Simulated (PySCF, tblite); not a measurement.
# C5H13AsSi: geometry, infrared bands and NMR shifts

What infrared bands and NMR shifts should C5H13AsSi (`C/C=C/C[As](C)[SiH3]`) show?

Programs: tblite 0.8.0 and PySCF 2.14.0, with density-fitted response routines of our own. Each step states its level of theory. These are calculated values for one molecule in the gas phase, unless marked as measured. Atoms are numbered from 0 throughout.

## Step 1: The molecule as given

20 atoms, charge 0, multiplicity 1; geometry from: force field or distance geometry start.

Bonds of the start (Å): C0–C1 1.51, C1–C2 1.33, C2–C3 1.51, C3–As4 1.98, As4–C5 1.97, As4–Si6 2.32, C0–H7 1.11, C0–H8 1.11, C0–H9 1.11, C1–H10 1.08, C2–H11 1.09, C3–H12 1.09, C3–H13 1.11, C5–H14 1.10, C5–H15 1.10, C5–H16 1.12, Si6–H17 1.47, Si6–H18 1.47, Si6–H19 1.47.

## Step 2: Relaxing the molecule with GFN2-xTB

The job: settings as JSON, then the geometry in Å.

```
{"job": {"kind": "relax", "xc": "GFN2-xTB", "basis": "xTB"}, "charge": 0, "multiplicity": 1}
C      3.587700    -0.327700    -0.234700
C      2.306500     0.475600    -0.213300
C      1.143500    -0.100000    -0.491800
C     -0.134600     0.712000    -0.466500
As    -1.686100    -0.429900    -0.929300
C     -3.009300     0.959500    -0.462300
Si    -1.795300    -1.444500     1.149300
H      4.442800     0.330500     0.042100
H      3.751400    -0.735700    -1.252000
H      3.514300    -1.162700     0.498200
H      2.354800     1.522300     0.060000
H      1.092500    -1.153800    -0.755600
H     -0.071500     1.536700    -1.181800
H     -0.270500     1.134400     0.553500
H     -4.018300     0.513800    -0.412200
H     -2.999700     1.753900    -1.223500
H     -2.761800     1.416000     0.527500
H     -1.711900    -0.433000     2.208600
H     -0.675500    -2.385400     1.299700
H     -3.064000    -2.171200     1.281000
```

Started as:

```bash
$ OMP_NUM_THREADS=1 python probes_run.py task.json out
```

This one command runs all jobs of the session in turn.

**Question.** This job is followed by: GFN2-xTB harmonic vibrations, gas phase; GIAO PBE0/pcSseg-1 NMR shielding, non-relativistic, gas phase. Predict these results of the whole session: strongest single infrared mode (GFN2-xTB); zero-point energy (GFN2-xTB); ¹³C shifts against TMS (PBE0/pcSseg-1); ¹H shifts against TMS (PBE0/pcSseg-1, means over atoms taken as alike); ⁷⁵As shifts against AsH3 (PBE0/pcSseg-1); ²⁹Si shifts against TMS (PBE0/pcSseg-1).

The runs gave:

| quantity | value |
| --- | --- |
| strongest single infrared mode (GFN2-xTB) | 776 cm⁻¹, 626 km/mol |
| zero-point energy (GFN2-xTB) | 97.8 kcal/mol |
| ¹³C shifts against TMS (PBE0/pcSseg-1) | 135.6, 134.2, 39.0, 21.9, 9.6 ppm |
| ¹H shifts against TMS (PBE0/pcSseg-1, means over atoms taken as alike) | 5.86, 5.83, 3.78, 2.52, 1.85, 1.08 ppm |
| ⁷⁵As shifts against AsH3 (PBE0/pcSseg-1) | 371 ppm |
| ²⁹Si shifts against TMS (PBE0/pcSseg-1) | -73.4 ppm |

In words: Over 158 steps the energy fell by 0.309 eV; of the close pairs, C2–C3 changed most, 1.514 to 1.485 Å. All 54 modes are real, so the xTB geometry is a minimum. The strongest single mode, at 776 cm⁻¹, is spread over several atoms, H17, H18, H19 among them. GFN2-xTB is a fitted tight-binding method: band positions and strengths are rough. Its intensities can rank the bands wrongly. At PBE0/pcSseg-1: Shielding is most anisotropic at As4 (span 349 ppm, paramagnetic term -1260 ppm). Spin-orbit coupling is left out, which matters for shieldings and couplings at and beside the heavy atoms.

Wall time with 20 atoms in the input: PBE0/pcSseg-1 NMR shielding in PySCF, 29 s, on one thread of AMD EPYC 9R45. The hosts were shared with other jobs, which can slow a run.
